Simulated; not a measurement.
# CoIr: random occupations of a lattice

This session takes CoIr and sets out to see how the arrangement of the elements on one lattice changes energy, volume and gap.

Program: an electronic-structure code. Level of theory: DFT PBE, scalar-relativistic, plane waves, PAW. These are calculated values, not measurements.

## (1) The structure to begin with

The cell holds 16 atoms (Co8Ir8): a = 5.273 Å, b = 5.273 Å, c = 8.437 Å, α = 90.00°, β = 90.00°, γ = 120.00°.

The sites of an ideal hcp lattice, at a guessed lattice constant, take 8 Co, 8 Ir (sublattices apart by semicolons), with a shake of 0.02 Å. Warren-Cowley parameters of the first shell (negative: unlike neighbours preferred): Co-Ir +0.00. In a cell this small the draw can fall short of the order aimed at.

Structure file:

```xyz
16
Lattice="2.6367 -4.5669 0.0000 2.6367 4.5669 0.0000 0.0000 0.0000 8.4374" Properties=species:S:1:pos:R:3 pbc="T T T"
Co    1.3446   -0.7560    5.2706
Co    2.6135   -3.0329    1.0515
Co    2.6082   -3.0713    5.2894
Co    2.6359    1.5461    5.2476
Co    1.3166    0.7677    3.2130
Co    1.3287    0.7626    7.3971
Co    3.8950    0.7503    3.1947
Co    3.9384    0.7850    7.3762
Ir    1.3447   -0.7730    1.0350
Ir    2.6435    1.5381    1.0680
Ir    3.9388   -0.7751    1.0596
Ir    3.9429   -0.7912    5.2614
Ir    2.6503   -1.5091    3.1612
Ir    2.6075   -1.5199    7.3933
Ir    2.6528    3.0484    3.2079
Ir    2.6581    3.0588    7.3683
```

## (2) Relaxing on a coarse mesh

Cell and atoms move without symmetry, on a coarse mesh with loose thresholds.

File input.yaml:

```yaml
crystal:
  lattice:
    - [2.63670192, -4.56690166, 0.0]
    - [2.63670192, 4.56690166, 0.0]
    - [0.0, 0.0, 8.43744614]
  atoms:
    - { symbol: Co, position: [0.3377554861, 0.1722117424, 0.6246652781], spin: 3.0 }
    - { symbol: Co, position: [0.8276431454, 0.1635468923, 0.1246280994], spin: 3.0 }
    - { symbol: Co, position: [0.8308406364, 0.1583338242, 0.6268962493], spin: 3.0 }
    - { symbol: Co, position: [0.3305728881, 0.6691262361, 0.6219382876], spin: 3.0 }
    - { symbol: Co, position: [0.1656071236, 0.3337156232, 0.3808065953], spin: 3.0 }
    - { symbol: Co, position: [0.1684785041, 0.3354599777, 0.8767047923], spin: 3.0 }
    - { symbol: Co, position: [0.6564557783, 0.8207544256, 0.3786311413], spin: 3.0 }
    - { symbol: Co, position: [0.6608909831, 0.8327877844, 0.8742268427], spin: 3.0 }
    - { symbol: Ir, position: [0.3396229844, 0.1703633797, 0.1226654696] }
    - { symbol: Ir, position: [0.3328995392, 0.669689725, 0.1265798599] }
    - { symbol: Ir, position: [0.8317829239, 0.6620575056, 0.1255795856] }
    - { symbol: Ir, position: [0.8343238279, 0.6610824563, 0.6235730178] }
    - { symbol: Ir, position: [0.6677912492, 0.3373510675, 0.374665608] }
    - { symbol: Ir, position: [0.6608598024, 0.3280555733, 0.8762482806] }
    - { symbol: Ir, position: [0.1693036781, 0.8368022422, 0.3801976986] }
    - { symbol: Ir, position: [0.1691742519, 0.8389429592, 0.8732901232] }
  symmetry: { detect: false }
basis:
  ecutwfc: 420
kpoints:
  mp_grid: { grid: [3, 3, 2], shift: [0.0, 0.0, 0.5] }
hamiltonian:
  xc: pbe
scf:
  occupations: { method: gaussian, width: 0.1 }
  lower_state_search: "off"
output:
  forces: true
  stress: true
  eigenvalues: true
  populations: true
magnetization:
  spin_polarized: true
relax:
  adjacent_minimum: "off"
  f_tol: 0.04
  max_steps: 50
  cell: { stress_tol: 0.3 }
```

Started as:

```sh
> dft run input.yaml --threads 4 --pin off --max-ram 9216MiB --backend cpu --events-out ev --progress --plain --runs-dir out
```

Standard output, cut to the lines that bear on the results:

```text
Warning: RAYON_NUM_THREADS=4 ignored (pool sized by the plan → 4); use --threads N
[...]
Pseudopotentials: kind: paw
Pseudopotential: Co, paw, valence charge 17, recommended cutoff 420 eV (normal), Co.paw
Pseudopotential: Ir, paw, valence charge 17, recommended cutoff 420 eV (normal), Ir.paw
Functional definition: PBE
[...]
Crystal: 16 atoms, lattice volume = 203.200 Å³
Basis set: ecut = 420 eV, 3995 PW (Γ), exchange–correlation on 72×72×120 points (8 copies of the dense FFT grid, shifted against one another)
Bands: 178, of which v1, the nominal top of the filled ones, is band 136 counted from 1 (135 counted from 0)
Symmetry: 1 space group operations
k-points: 9 of 18 (time reversal used)
[...]
relax step   1: F+E_penalty+E_count = -136490.81230323 eV  Δ(F+E_penalty+E_count) = +0.000e0 eV  max|allowed force component| = 1.292e0 eV/Å  Δτ_max = 0.0000 Å  P = +7.979 GPa  Ω = 203.200 Å³  (35 SCF iters, dr2 threshold 1.00e-7 eV, accepted)
Crystal: 16 atoms, lattice volume = 210.745 Å³
[...]
Starting moments: Σ|m| = 24 μB on 8 of 16 sites; this step starts from the density that it was given
[...]
spin=Collinear: Kerker preconditioning applied to the charge; magnetization (m = ρ↑ − ρ↓) channel mixes plain (no charge-response kernel on spin).
SCF iter   2: F=—  HF=-136491.165883 eV  |F-HF|=—  |Δ(HF+E_count)|=   1.42e-2  Δρ=1.02e-2 (↑8.23e-3 ↓1.02e-2)  dr2=3.17e-1  dr2_m=7.81e-2  M=16.043 μB ∫|m|=17.266 μB  β_m=0.32  ethr=9.99e-5  ⟨swp⟩=1.6  Hψ=3379  notcnv=0
```

## (3) The output, continued: elements placed on the hcp lattice at random

Output, continued, cut to the lines that bear on the results:

```text
SCF iter   3: F=—  HF=-136491.193946 eV  |F-HF|=—  |Δ(HF+E_count)|=   2.81e-2  Δρ=1.96e-2 (↑7.35e-3 ↓1.96e-2)  dr2=1.25e0  dr2_m=1.51e-1  M=16.264 μB ∫|m|=17.473 μB  β_m=0.13  ethr=9.99e-5  ⟨swp⟩=2.0  Hψ=6225  notcnv=0  recentre
[...]
SCF converged after 13 iterations
Magnetization: 16.1117 μB (144.0558 up, 127.9442 down)
Absolute magnetization: 17.3251 μB (∫|ρ↑−ρ↓|, with the PAW one-centre terms)
Spin contamination: 0.4950 ħ² per cell (⟨S²⟩ above its minimum at these occupations)
[...]
Free energy (F): -136491.257921 eV
[...]
E sigma→0 (E₀):  -136491.216802 eV
Entropy (-TS):   -0.082238 eV (-5.140 meV/atom)
Fermi energy:    21.743854 eV
[...]
```

## (4) The log goes on: elements placed on the hcp lattice at random

The log, continued:

```text
  E_ewald      = -40860.608330
  E_smearing   = -0.082238  (= −TS)
  E_closure    = 0.000000  (closes the sum)
  Σ components = -136491.257921   (vs F -136491.257921, Δ=0.00e0)
--- Forces (eV/Å), atoms counted from 1 ---
  atom   1  Co    -0.01184554     0.00091379     0.00007312
  atom   2  Co    -0.00265976     0.01834420     0.00720856
  atom   3  Co     0.00923142     0.01593370     0.00005159
  atom   4  Co    -0.00962574    -0.00751113     0.00067459
  atom   5  Co    -0.00241579    -0.01194124     0.00074381
  atom   6  Co    -0.00502476    -0.00955929     0.00181412
  atom   7  Co     0.00258571    -0.00798180    -0.00227948
  atom   8  Co     0.00490006    -0.00592987     0.00112806
  atom   9  Ir    -0.00109264    -0.01104974    -0.00009120
  atom  10  Ir     0.00776371     0.00839642     0.00477557
  atom  11  Ir     0.00030059    -0.01489614    -0.00122983
  atom  12  Ir     0.00725425     0.00431957    -0.00734465
  atom  13  Ir     0.00810929     0.00746625    -0.01051683
  atom  14  Ir     0.00776256     0.00940897     0.00923383
  atom  15  Ir    -0.00665134    -0.00062932     0.00466997
  atom  16  Ir    -0.00859268     0.00471484    -0.00891143
  max |Σ_I F_I| component: 8.08e-7 eV/Å
--- Stress (GPa, compression-positive) ---
       -0.025547       0.008588       0.000805
        0.008588      -0.034346      -0.011021
        0.000805      -0.011021      -0.107297
  P = ⅓ Tr σ = -0.0557 GPa (-0.557 kbar)
--- Band table (eV; the first three rows and the last of 18) ---
  k-point 0 ↑: bands = ["-74.5110", "-74.5093", "-74.4970", "-74.4889", "-74.4837", "-74.4808", "-74.4152", "-74.4148", "-71.0477", "-71.0002", "-70.9772", "-70.9678", "-70.9456", "-70.8461", "-70.8447", "-70.8146", "-37.8384", "-37.8285", "-37.8242", "-37.8160", "-37.8102", "-37.8092", "-37.7962", "-37.7954", "-37.7828", "-37.7642", "-37.7632", "-37.7448", "-37.7325", "-37.7299", "-37.7221", "-37.7068", "-37.6914", "-37.6711", "-37.6707", "-37.6577", "-37.6504", "-37.6433", "-37.6240", "-37.6207", "-28.4076", "-28.2796", "-28.1686", "-28.1492", "-28.0737", "-28.0061", "-27.9899", "-27.9486", "-27.8722", "-27.8629", "-27.8102", "-27.8093", "-27.7747", "-27.7406", "-27.7308", "-27.6896", "-27.6616", "-27.6555", "-27.6220", "-27.6031", "-27.5907", "-27.5682", "-27.5552", "-27.5457", "11.7332", "13.0662", "14.0570", "14.7095", "14.7254", "14.7819", "14.8270", "15.0230", "15.0808", "15.2747", "15.3114", "15.5759", "15.7391", "15.9731", "16.0550", "16.1597", "16.2129", "16.5121", "16.7367", "16.9314", "17.0243", "17.1192", "17.2468", "17.3863", "17.4701", "17.8657", "17.9001", "18.0310", "18.2173", "18.2883", "18.4006", "18.5454", "18.5650", "18.5987", "18.6741", "18.7032", "18.7217", "18.7420", "18.8201", "18.8745", "18.9893", "19.0706", "19.1884", "19.2025", "19.2178", "19.2743", "19.2825", "19.3570", "19.6449", "19.6806", "19.7132", "19.7535", "19.7874", "19.7987", "19.8235", "19.8593", "20.1347", "20.2027", "20.2486", "20.3516", "20.3887", "20.5761", "20.7250", "20.7418", "20.7559", "20.7815", "20.9040", "20.9807", "21.0761", "21.2212", "21.3261", "21.4698", "21.6040", "21.6527", "21.7549", "21.7955", "21.8400", "21.9026", "21.9912", "22.0497", "22.0993", "22.1244", "22.2632", "22.3357", "22.4135", "22.6303", "23.1530", "23.2291", "23.3741", "23.7230", "24.1805", "24.3835", "24.6193", "25.4631", "25.4914", "25.7542", "28.9539", "29.0797", "29.1093", "29.3227", "29.5020", "29.5483", "29.6589", "30.2030", "30.3940", "30.5351", "30.5821", "30.6342", "31.0058", "33.4522", "33.7943", "33.8775", "34.1226", "34.9847"]
  k-point 1 ↑: bands = ["-74.5098", "-74.5087", "-74.4982", "-74.4897", "-74.4836", "-74.4805", "-74.4153", "-74.4149", "-71.0421", "-71.0054", "-70.9756", "-70.9668", "-70.9465", "-70.8471", "-70.8452", "-70.8154", "-37.8376", "-37.8237", "-37.8215", "-37.8129", "-37.8088", "-37.8035", "-37.7948", "-37.7935", "-37.7740", "-37.7640", "-37.7624", "-37.7378", "-37.7319", "-37.7304", "-37.7222", "-37.7092", "-37.6965", "-37.6803", "-37.6691", "-37.6599", "-37.6516", "-37.6464", "-37.6323", "-37.6256", "-28.2914", "-28.2150", "-28.1352", "-28.0945", "-28.0456", "-28.0057", "-27.9667", "-27.9371", "-27.8894", "-27.8761", "-27.8387", "-27.8154", "-27.7875", "-27.7708", "-27.7217", "-27.6956", "-27.6785", "-27.6756", "-27.6621", "-27.6473", "-27.6351", "-27.6184", "-27.5969", "-27.5478", "12.7002", "13.9068", "14.5459", "14.9345", "15.0996", "15.2843", "15.4079", "15.5249", "15.6232", "15.7542", "15.8287", "16.0496", "16.0556", "16.2820", "16.3404", "16.4705", "16.5145", "16.7122", "16.8032", "16.8717", "17.0402", "17.2367", "17.3827", "17.4282", "17.5451", "17.6169", "17.6934", "17.7366", "17.8630", "17.9437", "18.0473", "18.1591", "18.2477", "18.3320", "18.4574", "18.4973", "18.5556", "18.6685", "18.7747", "18.8436", "18.8690", "18.9061", "18.9633", "18.9978", "19.0049", "19.1156", "19.1525", "19.1679", "19.1944", "19.2202", "19.2473", "19.3199", "19.3468", "19.3525", "19.4679", "19.5591", "19.6023", "19.6279", "19.6369", "19.7079", "19.9501", "20.0175", "20.0466", "20.2374", "20.2845", "20.4159", "20.4579", "20.5983", "20.6818", "20.7238", "20.7676", "20.8772", "20.9758", "21.0663", "21.1984", "21.3233", "21.4047", "21.4628", "21.5286", "21.6076", "21.7341", "21.9020", "22.0293", "22.2742", "22.4340", "22.9651", "23.1572", "23.6345", "23.8828", "24.3344", "24.5171", "25.4219", "25.5429", "26.3699", "27.5425", "27.6393", "29.1415", "29.4505", "29.6103", "29.6702", "30.0437", "30.6877", "30.7628", "31.1814", "31.3152", "31.6055", "31.8590", "31.9491", "32.5163", "32.7350", "32.9816", "33.3400", "33.7434", "34.2433"]
  k-point 2 ↑: bands = ["-74.5098", "-74.5087", "-74.4982", "-74.4897", "-74.4836", "-74.4805", "-74.4153", "-74.4149", "-71.0421", "-71.0054", "-70.9756", "-70.9668", "-70.9465", "-70.8471", "-70.8452", "-70.8154", "-37.8376", "-37.8237", "-37.8215", "-37.8129", "-37.8088", "-37.8035", "-37.7948", "-37.7935", "-37.7740", "-37.7640", "-37.7624", "-37.7378", "-37.7319", "-37.7304", "-37.7223", "-37.7092", "-37.6965", "-37.6803", "-37.6691", "-37.6599", "-37.6515", "-37.6464", "-37.6323", "-37.6256", "-28.2914", "-28.2149", "-28.1352", "-28.0944", "-28.0457", "-28.0058", "-27.9666", "-27.9371", "-27.8894", "-27.8759", "-27.8388", "-27.8154", "-27.7876", "-27.7708", "-27.7217", "-27.6956", "-27.6786", "-27.6758", "-27.6619", "-27.6474", "-27.6351", "-27.6184", "-27.5969", "-27.5478", "12.7002", "13.9067", "14.5460", "14.9345", "15.0994", "15.2848", "15.4075", "15.5253", "15.6229", "15.7540", "15.8285", "16.0496", "16.0558", "16.2820", "16.3407", "16.4707", "16.5144", "16.7123", "16.8032", "16.8714", "17.0405", "17.2365", "17.3827", "17.4279", "17.5450", "17.6167", "17.6935", "17.7364", "17.8634", "17.9438", "18.0474", "18.1584", "18.2482", "18.3321", "18.4578", "18.4976", "18.5556", "18.6683", "18.7750", "18.8435", "18.8688", "18.9059", "18.9629", "18.9975", "19.0049", "19.1155", "19.1526", "19.1674", "19.1947", "19.2205", "19.2474", "19.3198", "19.3465", "19.3526", "19.4675", "19.5589", "19.6027", "19.6280", "19.6374", "19.7079", "19.9495", "20.0171", "20.0471", "20.2373", "20.2848", "20.4161", "20.4578", "20.5984", "20.6816", "20.7236", "20.7674", "20.8778", "20.9759", "21.0665", "21.1978", "21.3232", "21.4048", "21.4627", "21.5290", "21.6076", "21.7342", "21.9014", "22.0288", "22.2749", "22.4345", "22.9652", "23.1568", "23.6344", "23.8826", "24.3337", "24.5178", "25.4225", "25.5425", "26.3699", "27.5420", "27.6394", "29.1413", "29.4511", "29.6114", "29.6700", "30.0431", "30.6871", "30.7630", "31.1819", "31.3148", "31.6065", "31.8588", "31.9488", "32.5160", "32.7343", "32.9813", "33.3400", "33.7442", "34.2423"]
  k-point 8 ↓: bands = ["-72.4690", "-72.4683", "-72.4206", "-72.4153", "-72.3765", "-72.3760", "-72.3421", "-72.3317", "-70.8993", "-70.8164", "-70.7892", "-70.7833", "-70.7464", "-70.6033", "-70.6020", "-70.5730", "-35.8551", "-35.8542", "-35.7942", "-35.7936", "-35.7902", "-35.7871", "-35.7796", "-35.7675", "-35.7630", "-35.7574", "-35.7483", "-35.7393", "-35.7037", "-35.6866", "-35.6845", "-35.6768", "-35.6630", "-35.6525", "-35.6389", "-35.6342", "-35.6075", "-35.5972", "-35.5773", "-35.5367", "-28.1126", "-28.0730", "-27.9512", "-27.9069", "-27.7917", "-27.7854", "-27.7381", "-27.6681", "-27.6513", "-27.6062", "-27.5921", "-27.5615", "-27.5292", "-27.5044", "-27.4803", "-27.4284", "-27.4108", "-27.3870", "-27.3635", "-27.3514", "-27.3280", "-27.2984", "-27.2913", "-27.2743", "12.6639", "13.8544", "14.7197", "15.1057", "15.2012", "15.2996", "15.3410", "15.5652", "15.6515", "15.8777", "16.1184", "16.2549", "16.4251", "16.4958", "16.7642", "16.9160", "16.9814", "17.0640", "17.2141", "17.4379", "17.6506", "17.7811", "17.8656", "18.0601", "18.1782", "18.3203", "18.4657", "18.5045", "18.5648", "18.7462", "18.8505", "18.9972", "19.0335", "19.0816", "19.2863", "19.3190", "19.4164", "19.5214", "19.5639", "19.6818", "19.7918", "19.8179", "19.9088", "19.9465", "20.0448", "20.1554", "20.1990", "20.2531", "20.3154", "20.4018", "20.4563", "20.4967", "20.5827", "20.6547", "20.6842", "20.7937", "20.8568", "20.9253", "20.9774", "21.1448", "21.2627", "21.3286", "21.4209", "21.5853", "21.8247", "21.8462", "21.9507", "21.9886", "22.0030", "22.0636", "22.0907", "22.2501", "22.2767", "22.3409", "22.3943", "22.4100", "22.4444", "22.5084", "22.5639", "22.6473", "22.8248", "22.8442", "22.9340", "23.0294", "23.1959", "23.9158", "24.1473", "24.4597", "24.5075", "24.6549", "24.7672", "25.8127", "25.8731", "27.1521", "27.7663", "27.8391", "29.6832", "29.8378", "29.9265", "30.1464", "30.3163", "31.1290", "31.4420", "31.6411", "31.8236", "31.9724", "32.1130", "32.2182", "32.6225", "32.7431", "33.3483", "33.7216", "33.8250", "34.6751"]
--- Relaxed structure (4 steps of the walk, 4 accepted, 1 SCFs on fresh bases) ---
  F+E_penalty+E_count = -136491.25792115 eV   max|allowed force component| = 1.834e-2 eV/Å   (the final SCF, on the basis selected at the relaxed cell)
  cell:  # Å, volume = 207.7816 Å³
    - [2.679030122641443, -4.564313698062739, -0.0001175594026997644]
    - [2.675327997938803, 4.562176275355123, 9.334817234898064e-5]
    - [-3.87379685428892e-5, 0.0001948280735468907, 8.50405437882686]
  atoms:
    - { symbol: Co, position: [0.32927728242533655, 0.17000586124010203, 0.6257131049993458] }
    - { symbol: Co, position: [0.8376993833270735, 0.1647364682507322, 0.12556326912753993] }
    - { symbol: Co, position: [0.8364087892267492, 0.1621596921469548, 0.6257137332184196] }
    - { symbol: Co, position: [0.33419787807379325, 0.6603607980344595, 0.6256889842495382] }
    - { symbol: Co, position: [0.16178603175084527, 0.3309833701815714, 0.38253840256130006] }
    - { symbol: Co, position: [0.16197005499262876, 0.3310099432660274, 0.8688171850935482] }
    - { symbol: Co, position: [0.6648479026059148, 0.8369736211654236, 0.3798643768341211] }
    - { symbol: Co, position: [0.6648504342271985, 0.8368456120581452, 0.8715839013404519] }
    - { symbol: Ir, position: [0.3292375424491636, 0.16740963037153117, 0.12571812086350845] }
    - { symbol: Ir, position: [0.33531552321325064, 0.6641064825390133, 0.12568858145974537] }
    - { symbol: Ir, position: [0.8321875647235848, 0.6692702247562985, 0.12573549886678512] }
    - { symbol: Ir, position: [0.8273659574169322, 0.6699337647242977, 0.6257670484803428] }
    - { symbol: Ir, position: [0.6653548529432316, 0.3285345052873151, 0.3804430204786233] }
    - { symbol: Ir, position: [0.6654213168943044, 0.3284841271529127, 0.8710029364553629] }
    - { symbol: Ir, position: [0.16898479009548972, 0.8347523231744673, 0.381193111769771] }
    - { symbol: Ir, position: [0.16909749773450253, 0.8347149903507491, 0.870265653501595] }
--- Löwdin populations: 16 sites ---
  site symbol       q [e]    m [muB]
     0     Co     16.6834     1.7009
     1     Co     16.6469     1.6997
     2     Co     16.6847     1.7608
     3     Co     16.6829     1.7632
     4     Co     16.6715     1.7159
     5     Co     16.6715     1.7159
     6     Co     16.6906     1.5902
     7     Co     16.6906     1.5898
     8     Ir     16.8914     0.2644
     9     Ir     16.9351     0.4541
    10     Ir     16.8882     0.3439
    11     Ir     16.9245     0.3877
    12     Ir     16.9433     0.4612
    13     Ir     16.9432     0.4615
    14     Ir     16.9110     0.3449
    15     Ir     16.9109     0.3448
  spilling = 0.011876 (of n_electrons = 272.000000)
```

Wall time 2.1 min (4 threads of Intel Xeon Platinum 8488C (Sapphire Rapids), shared host); peak memory 1.3 GiB.

Step by step:

| step | energy from step 1 (eV/cell) | largest force component (eV/Å) | pressure (GPa) | volume (Å³) |
| --- | --- | --- | --- | --- |
| 1 | 0.0000 | 1.2923 | 7.98 | 203.20 |
| 2 | -0.3542 | 0.5129 | -3.50 | 210.74 |
| 3 | -0.4193 | 0.2174 | -0.86 | 208.54 |
| 4 | -0.4419 | 0.0184 | -0.07 | 207.78 |
| 5 | -0.4456 | 0.0183 | -0.06 | 207.78 |

Step 1 is the start. Step 5 repeats the geometry before on a plane-wave basis chosen anew for that cell, so the energy can jump there without any move; the table keeps such jumps.

| input's cell | before | after | change |
| --- | --- | --- | --- |
| a (Å) | 5.273 | 5.292 | +0.4 % |
| b (Å) | 5.273 | 5.289 | +0.3 % |
| c (Å) | 8.437 | 8.504 | +0.8 % |
| γ (°) | 120.00 | 119.20 | -0.80° |
| volume (Å³/atom) | 12.70 | 12.99 | +2.3 % |

The largest move, 0.08 Å, apart from the change of the cell, is shared by several atoms, Co7 among them.

(Continued in part 2 of 2.)
